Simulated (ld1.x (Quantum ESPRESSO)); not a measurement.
**Hafnium: generating and testing a PAW potential**

Do these settings give a usable potential? It is generated, then checked for transferability, scattering, ghosts and hardness.

Method: ld1.x (Quantum ESPRESSO) 7.5, PBE, scalar-relativistic.

## 1. Settings

The settings as typed:

```
element                 : hafnium (Hf, Z = 72)
type                    : PAW
frozen core             : [Kr] 4d10
valence charge          : 26
reference configuration : 4f14 5s2 5p6 5d2 6s2 6p0
partial waves           : 5s (bound): rcut 1.45, rcutus 1.95 bohr; 6s (bound): rcut 1.45, rcutus 1.95 bohr; 5p (bound): rcut 1.80, rcutus 2.25 bohr; 6p (bound, empty): rcut 1.80, rcutus 2.25 bohr; 5d (bound): rcut 2.15, rcutus 2.30 bohr; 5d channel at 0.8 Ry: rcut 2.15, rcutus 2.30 bohr; 4f (bound): rcut 0.55, rcutus 0.65 bohr; 4f channel at 3.2 Ry: rcut 0.55, rcutus 0.65 bohr
local potential         : all-electron potential smoothed inside 1.70 bohr (lloc = -1)
core correction         : not asked for
augmentation charge     : BESSEL, radius 0.50 bohr
```

The outer shells as boxes (Hund's rule for the drawing; the calculation is spin-unpolarised):

```
[Kr] core
4d [↑↓][↑↓][↑↓][↑↓][↑↓]
4f [↑↓][↑↓][↑↓][↑↓][↑↓][↑↓][↑↓]
5s [↑↓]
5p [↑↓][↑↓][↑↓]
5d [↑ ][↑ ][  ][  ][  ]
6s [↑↓]
6p [  ][  ][  ]
```

The nodes and maxima of the atom's own shells, from an earlier all-electron run, set the scale for the radii.

All-electron outer shells of the reference configuration (PBE, scalar-relativistic, ld1.x):

```
shell  level (eV)  outermost node (bohr)  outermost maximum (bohr)
   4p     -379.08                   0.25                      0.46
   4d     -206.67                   0.23                      0.47
   5s      -67.02                   0.55                      1.01
   5p      -35.57                   0.60                      1.16
   4f      -16.83                      –                      0.45
   6s       -5.11                   1.37                      2.89
   5d       -2.69                   0.67                      1.69
   6p       -1.40                   1.66                      4.05
```

## 2. Generating the potential

Contents of Hf.in:

```
 &input
   title='Hf', zed=72., rel=1, dft='PBE', iswitch=3,
   config='[Xe] 4f14 5d2 6s2 6p0',
   nld=4, rlderiv=2.50, eminld=-7.0, emaxld=5.0, deld=0.02
 /
 &inputp
   pseudotype=3, lpaw=.true., tm=.true., lloc=-1, rcloc=1.70,
   nlcc=.false.,
   which_augfun='BESSEL', rmatch_augfun=0.50,
   file_pseudopw='Hf.UPF', file_wfcaegen='ae.wfc', file_wfcncgen='nc.wfc', file_beta='beta', file_chi='chi', file_wfcusgen='us.wfc'
 /
8
5S  1  0   2.00   0.00  1.45  1.95  0.0
6S  2  0   2.00   0.00  1.45  1.95  0.0
5P  2  1   6.00   0.00  1.80  2.25  0.0
6P  3  1   0.00   0.00  1.80  2.25  0.0
5D  3  2   2.00   0.00  2.15  2.30  0.0
5D  3  2   0.00   0.80  2.15  2.30  0.0
4F  4  3  14.00   0.00  0.55  0.65  0.0
4F  4  3   0.00   3.20  0.55  0.65  0.0
 &test
   configts(1)='4f14 5s2 5p6 5d2 6s2 6p0'
 /
```

The run is started by

```sh
$ ld1.x < Hf.in > Hf.out
```

Output in Hf.out (without the banner and most projector matrices):

```text
     Program LD1 v.7.5
     --------------------------- All-electron run ----------------------------

     Hf
     scalar relativistic calculation

     atomic number is 72.00
     dft =PBE   lsd =0 sic =0 latt =0  beta=0.20 tr2=1.0E-14
     Exchange-correlation= PBE
                           (   1   4   3   4   0   0   0)
     mesh =1271 r(mesh) =  99.31870 a.u. xmin = -7.00 dx = 0.01250
     1 Ry =  13.60569312 eV, c = 137.03599908

     n l     nl                  e(Ry)          e(Ha)          e(eV)
     1 0     1S 1( 2.00)     -4798.6110     -2399.3055    -65288.4286
     2 0     2S 1( 2.00)      -820.6457      -410.3228    -11165.4529
     2 1     2P 1( 6.00)      -720.5158      -360.2579     -9803.1172
     3 0     3S 1( 2.00)      -186.9869       -93.4935     -2544.0869
     3 1     3P 1( 6.00)      -157.0786       -78.5393     -2137.1631
     4 0     4S 1( 2.00)       -37.6716       -18.8358      -512.5485
     4 1     4P 1( 6.00)       -27.8617       -13.9309      -379.0778
     3 2     3D 1(10.00)      -121.7032       -60.8516     -1655.8558
     5 0     5S 1( 2.00)        -4.9256        -2.4628       -67.0155
     5 1     5P 1( 6.00)        -2.6146        -1.3073       -35.5735
     4 2     4D 1(10.00)       -15.1900        -7.5950      -206.6705
     4 3     4F 1(14.00)        -1.2373        -0.6187       -16.8347
     5 2     5D 1( 2.00)        -0.1976        -0.0988        -2.6887
     6 0     6S 1( 2.00)        -0.3754        -0.1877        -5.1082
     6 1     6P 1( 0.00)        -0.1026        -0.0513        -1.3962

     final scf error:  9.5E-15 reached in  28 iterations

     Etot =  -30156.442974 Ry,  -15078.221487 Ha, -410299.308785 eV

     Ekin =   33046.727666 Ry,   16523.363833 Ha,  449623.635342 eV
     Encl =  -74400.522534 Ry,  -37200.261267 Ha,-1012270.677782 eV
     Eh   =   11812.508265 Ry,    5906.254132 Ha,  160717.362466 eV
     Exc  =    -615.156371 Ry,    -307.578186 Ha,   -8369.628810 eV

     normalization and overlap integrals

     s(1S/1S) =  1.000000  <r> =   0.0190  <r2> =    0.0005  r(max) =   0.0120
     s(2S/2S) =  1.000000  <r> =   0.0804  <r2> =    0.0076  r(max) =   0.0679
     s(2P/2P) =  1.000000  <r> =   0.0717  <r2> =    0.0063  r(max) =   0.0556
     s(3S/3S) =  1.000000  <r> =   0.2086  <r2> =    0.0498  r(max) =   0.1917
     s(3P/3P) =  1.000000  <r> =   0.2085  <r2> =    0.0504  r(max) =   0.1893
     s(4S/4S) =  1.000000  <r> =   0.4682  <r2> =    0.2475  r(max) =   0.4375
     s(4P/4P) =  1.000000  <r> =   0.4976  <r2> =    0.2818  r(max) =   0.4599
     s(3D/3D) =  1.000000  <r> =   0.1890  <r2> =    0.0419  r(max) =   0.1550
     s(5S/5S) =  1.000000  <r> =   1.1348  <r2> =    1.4495  r(max) =   1.0109
     s(5P/5P) =  1.000000  <r> =   1.3423  <r2> =    2.0507  r(max) =   1.1599
     s(4D/4D) =  1.000000  <r> =   0.5352  <r2> =    0.3323  r(max) =   0.4716
     s(4F/4F) =  1.000000  <r> =   0.6773  <r2> =    0.5953  r(max) =   0.4542
     s(5D/5D) =  1.000000  <r> =   2.5139  <r2> =    7.9530  r(max) =   1.6876
     s(6S/6S) =  1.000000  <r> =   3.4500  <r2> =   13.5887  r(max) =   2.8888
     s(6P/6P) =  1.000000  <r> =   5.1293  <r2> =   30.7367  r(max) =   4.0484

     ------------------------ End of All-electron run ------------------------

     --------------------- Generating PAW atomic setup --------------------

      Generating local potential from pseudized AE potential:
      Matching radius rcloc =   1.7000

      Local pseudo, rcloc= 1.688 Estimated cut-off energy=     8.81 Ry

      Computing core charge for PAW:

       r > 0.37 : true rho core
       r < 0.37 : rho core = a sin(br)/r    a= 119.31  b=   4.66

      Integrated core pseudo-charge :  22.02
      Wfc-us  5S rcutus= 1.961  Estimated cut-off energy=    14.62 Ry
      Wfc-us  6S rcutus= 1.961  Estimated cut-off energy=    29.69 Ry
      Wfc-us  5P rcutus= 2.278  Estimated cut-off energy=    16.64 Ry
      Wfc-us  6P rcutus= 2.278  Estimated cut-off energy=    31.08 Ry
      Wfc-us  5D rcutus= 2.278  Estimated cut-off energy=    21.87 Ry
      Wfc-us  5D rcutus= 2.278  Estimated cut-off energy=    27.05 Ry
      Wfc-us  4F rcutus= 0.653  Estimated cut-off energy=   364.99 Ry
      Wfc-us  4F rcutus= 0.653  Estimated cut-off energy=   385.50 Ry

     Required augmentation: BESSEL   radius:    0.500000
     Suggested rho cutoff for augmentation: 613.49 Ry

     Estimated PAW energy =-1152.162541 Ryd

     The PAW screened D coefficients
     6.45243     4.56596     0.00000     0.00000     0.00000     0.00000
     0.00000     0.00000
     4.56596     2.46595     0.00000     0.00000     0.00000     0.00000
     0.00000     0.00000
     0.00000     0.00000    -0.16375     0.99084     0.00000     0.00000
     0.00000     0.00000
     0.00000     0.00000     0.99084     0.50837     0.00000     0.00000
     0.00000     0.00000
     0.00000     0.00000     0.00000     0.00000     0.06966     0.08490
     0.00000     0.00000
     0.00000     0.00000     0.00000     0.00000     0.08490     0.10062
     0.00000     0.00000
     0.00000     0.00000     0.00000     0.00000     0.00000     0.00000
   -26.22386   -16.00614
     0.00000     0.00000     0.00000     0.00000     0.00000     0.00000
   -16.00614   -10.35902

     The PAW descreened D coefficients (US)
    -5.39872    -7.82796     0.00000     0.00000     0.00000     0.00000
     0.00000     0.00000
    -7.82796    -5.52033     0.00000     0.00000     0.00000     0.00000
     0.00000     0.00000
     0.00000     0.00000    11.27407    -5.64121     0.00000     0.00000
     0.00000     0.00000
     0.00000     0.00000    -5.64121    -5.45182     0.00000     0.00000
     0.00000     0.00000
     0.00000     0.00000     0.00000     0.00000     2.16286     2.05378
     0.00000     0.00000
     0.00000     0.00000     0.00000     0.00000     2.05378     1.91072
     0.00000     0.00000
     0.00000     0.00000     0.00000     0.00000     0.00000     0.00000
   -20.00800   -11.78046
     0.00000     0.00000     0.00000     0.00000     0.00000     0.00000
   -11.78046    -7.25606

     ------------------- End of pseudopotential generation -------------------

     [... the all-electron block is printed once more ...]


     Computing logarithmic derivative in   2.50203
     Computing logarithmic derivative in   2.50203
     Computing the partial wave expansion
     R is outside the sphere for l=    0 j= 0.00
     R is outside the sphere for l=    0 j= 0.00
     R is outside the sphere for l=    1 j= 0.00
     R is outside the sphere for l=    1 j= 0.00
     R is outside the sphere for l=    2 j= 0.00
     R is outside the sphere for l=    2 j= 0.00
     R is outside the sphere for l=    3 j= 0.00
     R is outside the sphere for l=    3 j= 0.00

     ---------------------- Testing the pseudopotential ----------------------

     Hf
     scalar relativistic calculation

     atomic number is 72.00   valence charge is 26.00
     dft = SLA  PW   PBX  PBC   lsd =0 sic =0 latt =0  beta=0.20 tr2=1.0E-14
     mesh =1271 r(mesh) =  99.31870 xmin = -7.00 dx = 0.01250

     n l     nl             e AE (Ry)        e PS (Ry)    De AE-PS (Ry)
     4 3     4F   1(14.00)       -1.23733       -1.23736        0.00004
     1 0     5S   1( 2.00)       -4.92555       -4.92553       -0.00002
     2 1     5P   1( 6.00)       -2.61460       -2.61462        0.00001
     3 2     5D   1( 2.00)       -0.19761       -0.19761        0.00000
     2 0     6S   1( 2.00)       -0.37544       -0.37543       -0.00002
     3 1     6P   1( 0.00)       -0.10262       -0.10261       -0.00001

     eps = 1.6E-15  iter = 12

     Etot =  -30156.442974 Ry,  -15078.221487 Ha, -410299.308785 eV
     Etotps = -1152.162543 Ry,    -576.081271 Ha,  -15675.969987 eV

     Ekin =    1079.357928 Ry,     539.678964 Ha,   14685.412742 eV
     Encl =   -2198.171742 Ry,   -1099.085871 Ha,  -29907.650150 eV
     Ehrt =     581.807526 Ry,     290.903763 Ha,    7915.894660 eV
     Ecxc =    -615.156256 Ry,    -307.578128 Ha,   -8369.627238 eV

     ---------------------- End of pseudopotential test ----------------------
```

Wall time 3.6 s (1 thread, shared host). This counts the later configuration tests of the new file too.

All-electron and pseudo partial waves u(r) = r·R(r), from the program's wave files:

| r (bohr) | 6p AE | 6p PS |
| --- | --- | --- |
| 0.115 | 0.0537 | 0.0186 |
| 0.230 | 0.0093 | 0.0716 |
| 0.345 | -0.1018 | 0.1505 |
| 0.460 | -0.0908 | 0.2429 |
| 0.575 | -0.0087 | 0.3346 |
| 0.690 | 0.0806 | 0.4117 |
| 0.805 | 0.1473 | 0.4631 |
| 0.920 | 0.1840 | 0.4818 |
| 1.035 | 0.1933 | 0.4663 |
| 1.150 | 0.1808 | 0.4195 |
| 1.265 | 0.1526 | 0.3485 |
| 1.380 | 0.1139 | 0.2627 |
| 1.495 | 0.0690 | 0.1717 |
| 1.610 | 0.0210 | 0.0840 |
| 1.725 | -0.0278 | 0.0053 |
| 1.840 | -0.0759 | -0.0619 |
| 1.955 | -0.1221 | -0.1179 |
| 2.070 | -0.1658 | -0.1652 |
| 2.185 | -0.2066 | -0.2066 |
| 2.300 | -0.2443 | -0.2443 |
| 2.415 | -0.2789 | -0.2789 |
| 2.530 | -0.3103 | -0.3103 |
| 2.645 | -0.3386 | -0.3386 |
| 2.760 | -0.3639 | -0.3639 |
| 2.875 | -0.3863 | -0.3863 |
| 2.990 | -0.4059 | -0.4059 |

[end of part 1 of 2]
